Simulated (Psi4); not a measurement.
# SiPH5O2 (SMILES O[SiH2]OP): OMP2/6-31G(d) (density fitting for correlation, spherical functions)

What is the vertical singlet–triplet gap of SiPH5O2 at OMP2/6-31G* (density fitting for correlation, spherical functions)? 

The results are computed with Psi4 1.11.

1 further run of the same task is left out (set aside as unsound or not needed).

## (1) Starting point

SiPH5O2: 9 atoms, total charge 0, spin state singlet. SMILES: `O[SiH2]OP`. The shape is that of a PBE0-D4/def2-TZVP optimisation. This is one conformer, not always the lowest.

Bond lengths: O1–Si2 1.637 Å, Si2–O3 1.648 Å, O3–P4 1.646 Å, O1–H5 0.958 Å, Si2–H6 1.486 Å, Si2–H7 1.473 Å, P4–H8 1.424 Å, P4–H9 1.424 Å. Some angles: O1–Si2–O3 112.6°, Si2–O3–P4 125.8°, O1–Si2–H6 109.8°, O1–Si2–H7 106.9°, O3–Si2–H6 108.4°, O3–Si2–H7 105.8°, Si2–O1–H5 118.2°, O3–P4–H8 98.7°, O3–P4–H9 98.7°, H6–Si2–H7 113.3°.

## (2) The energy at OMP2/6-31G(d) (density fitting for correlation, spherical functions)

h5o2psi.in

```
memory 2200 mb

molecule geom {
  O     -0.58184667     2.16241360    -3.10463105
  Si     1.54522905     1.06202608    -1.14592992
  O      0.57145318    -1.47039590     0.38134673
  P     -1.78049995    -1.57773234     2.41431410
  H     -1.88726948     3.22557352    -2.43888054
  H      2.21211340     3.03357735     0.73944983
  H      3.71236697     0.23338118    -2.68548980
  H     -0.57806722    -3.00636529     4.35128337
  H     -3.04623851    -3.74978355     1.45622295
  units bohr
  symmetry c1
  no_reorient
  no_com
}

set {
  basis           6-31G*
  puream          true
  e_convergence   1e-09
  d_convergence   1e-08
  scf_type        pk
  num_frozen_docc 12
}

e_tot, wfn = energy("omp2", return_wfn=True)
```

Command:

```console
$ psi4 -i h5o2psi.in -o h5o2psi.out -n 1
```

h5o2psi.out:

```text
[...]
  Running in c1 symmetry.
[...]
  Nuclear repulsion =  233.152845786720434
[...]
  Multiplicity = 1
[...]
  Nalpha       = 25
  Nbeta        = 25
[...]
    Number of basis functions: 74
[...]
   @RHF iter   1:  -782.20956751741403   -7.62546e-01   7.28135e-03 DIIS/ADIIS
[...]
   @RHF iter  12:  -782.34644623443046   -2.84217e-12   3.70852e-09 DIIS
[...]
    Orbital Energies [Eh]
    ---------------------
    Doubly Occupied:
       1A    -79.978188     2A    -68.812631     3A    -20.569425
       4A    -20.567338     5A     -7.527781     6A     -6.165261
       7A     -5.421970     8A     -5.420792     9A     -5.419285
      10A     -4.272506    11A     -4.271669    12A     -4.271045
      13A     -1.362921    14A     -1.341136    15A     -0.861438
      16A     -0.752973    17A     -0.664926    18A     -0.622022
      19A     -0.609301    20A     -0.578681    21A     -0.545047
      22A     -0.511305    23A     -0.481596    24A     -0.457647
      25A     -0.374692
[...]
  @RHF Final Energy:  -782.34644623443046
   => Energetics <=
    Nuclear Repulsion Energy =            233.1528457867204338
    One-Electron Energy =               -1547.2754330910688623
    Two-Electron Energy =                 531.7761410699179123
    Total Energy =                       -782.3464462344304593
[...]
 Multipole Moments:
 ------------------------------------------------------------------------------------
     Multipole            Electronic (a.u.)      Nuclear  (a.u.)        Total (a.u.)
 ------------------------------------------------------------------------------------
 L = 1.  Multiply by 2.5417464519 to convert [e a0] to [Debye]
 Dipole X            :          4.3660383           -4.7445353           -0.3784970
 Dipole Y            :          3.8469687           -3.5250952            0.3218736
 Dipole Z            :          0.7345133           -0.1919961            0.5425172
 Magnitude           :                                                    0.7356545
[...]
	Warning: cc_lambda option is changed to TRUE
	For this residual convergence, default PCG convergence is:     1.00e-07
[...]
	DF-MP2 Total Energy (a.u.)         :  -782.87871932675830
[...]
	DF-MP2 Total Energy (a.u.)         :  -782.88567283479790
[...]
	DF-OMP2 Total Energy (a.u.)        :  -782.88567283480540
[...]
```

Run time: 9.3 s. Hardware: 1 thread of Intel Xeon 6975P-C (Granite Rapids), shared host; peak memory 0.28 GiB.

## (3) The triplet at the same level

h5o2psi.xyz

```xyz
9
H5O2PSi
O     -0.307900     1.144300    -1.642900
Si     0.817700     0.562000    -0.606400
O      0.302400    -0.778100     0.201800
P     -0.942200    -0.834900     1.277600
H     -0.998700     1.706900    -1.290600
H      1.170600     1.605300     0.391300
H      1.964500     0.123500    -1.421100
H     -0.305900    -1.590900     2.302600
H     -1.612000    -1.984300     0.770600
```

run_ase.py

```python
import numpy as np
from ase.calculators.psi4 import Psi4
from ase.io import read

a = read('h5o2psi.xyz')
calc = Psi4(atoms=a, method='omp2', basis='6-31G*', memory='2200MB', num_threads=1, charge=0, multiplicity=3, label='psi4-calc', reference='uhf')
calc.psi4.set_options({'puream': True, 'e_convergence': 1e-09, 'd_convergence': 1e-08, 'scf_type': 'pk', 'num_frozen_docc': 12, 'maxiter': 100})
a.calc = calc

print(f'energy: {a.get_potential_energy():.6f} eV')
```

Command:

```console
$ python run_ase.py
```

psi4-calc.dat:

```text
[...]
  Running in c1 symmetry.
[...]
  Nuclear repulsion =  233.152845558399036
[...]
  Multiplicity = 3
[...]
  Nalpha       = 26
  Nbeta        = 24
[...]
    Number of basis functions: 74
[...]
   @UHF iter   1:  -781.98887974418415   -5.41858e-01   7.93003e-03 ADIIS/DIIS
[...]
   @UHF iter  19:  -782.17585654084235   -1.05729e-11   7.86996e-09 DIIS
[...]
   @S^2 Observed:                2.010367904E+00
[...]
    Orbital Energies [Eh]
    ---------------------
    Alpha Occupied:
       1A    -80.023762     2A    -68.811366     3A    -20.576009
       4A    -20.565495     5A     -7.568235     6A     -6.164057
       7A     -5.469959     8A     -5.464470     9A     -5.459628
      10A     -4.271415    11A     -4.270515    12A     -4.269821
      13A     -1.386913    14A     -1.345958    15A     -0.903091
      16A     -0.761809    17A     -0.685118    18A     -0.657891
      19A     -0.623830    20A     -0.591358    21A     -0.550551
      22A     -0.514924    23A     -0.492161    24A     -0.474851
      25A     -0.457941    26A     -0.194015
    Alpha Virtual:
[...]
  @UHF Final Energy:  -782.17585654084235
   => Energetics <=
    Nuclear Repulsion Energy =            233.1528455583990365
    One-Electron Energy =               -1546.6603538238191504
    Two-Electron Energy =                 531.3316517245776822
    Total Energy =                       -782.1758565408423465
  UHF NO Occupations:
  HONO-2 :   24  A 1.9970169
  HONO-1 :   25  A 1.0000000
[...]
 Multipole Moments:
 ------------------------------------------------------------------------------------
     Multipole            Electronic (a.u.)      Nuclear  (a.u.)        Total (a.u.)
 ------------------------------------------------------------------------------------
 L = 1.  Multiply by 2.5417464519 to convert [e a0] to [Debye]
 Dipole X            :         -1.7022974            1.3339041           -0.3683932
 Dipole Y            :         -0.2637333            0.8263463            0.5626130
 Dipole Z            :          0.9838594           -0.5023799            0.4814795
 Magnitude           :                                                    0.8270849
[...]
	Warning: cc_lambda option is changed to TRUE
	For this residual convergence, default PCG convergence is:     1.00e-07
[...]
	DF-SCS-MP2 Total Energy (a.u.)     :  -782.68718448097570
	DF-SOS-MP2 Total Energy (a.u.)     :  -782.68044172473435
[...]
	DF-SCS-OMP2 Total Energy (a.u.)    :  -782.69474777700304
	DF-SOS-OMP2 Total Energy (a.u.)    :  -782.64686676265410
	DF-SCS(N)-OMP2 Total Energy (a.u.) :  -782.41744374358041
[...]
	DF-OMP2 Total Energy (a.u.)        :  -782.71013734316409
[...]
```

Standard output:

```text
energy: -21298.627692 eV
```

It took 21 s on 1 thread of Intel Xeon 6975P-C (Granite Rapids), shared host; peak memory 0.29 GiB.

## (4) Results

Level: OMP2/6-31G* (density fitting for correlation, spherical functions), 12 core orbitals frozen.

| quantity | value |
| --- | --- |
| singlet: total energy | -782.88567 Eh |
| singlet: HOMO energy (Hartree–Fock orbitals) | -10.20 eV |
| singlet: LUMO energy (Hartree–Fock orbitals) | 3.59 eV |
| singlet: HOMO–LUMO gap (Hartree–Fock orbitals) | 13.79 eV |
| singlet: correlation energy (12 core orbitals frozen) | -539.2 mEh |
| triplet: total energy | -782.71014 Eh |
| triplet: HOMO energy (Hartree–Fock orbitals) (highest over α and β) | -5.28 eV |
| triplet: LUMO energy (Hartree–Fock orbitals) (lowest over α and β) | -0.36 eV |
| triplet: correlation energy (12 core orbitals frozen) | -534.3 mEh |
| triplet: ⟨S²⟩ of the reference determinant | 2.010 |
| vertical energy of the triplet above the singlet | 4.777 eV |

In words: At this shape the triplet lies 4.78 eV (110 kcal/mol) above the singlet.
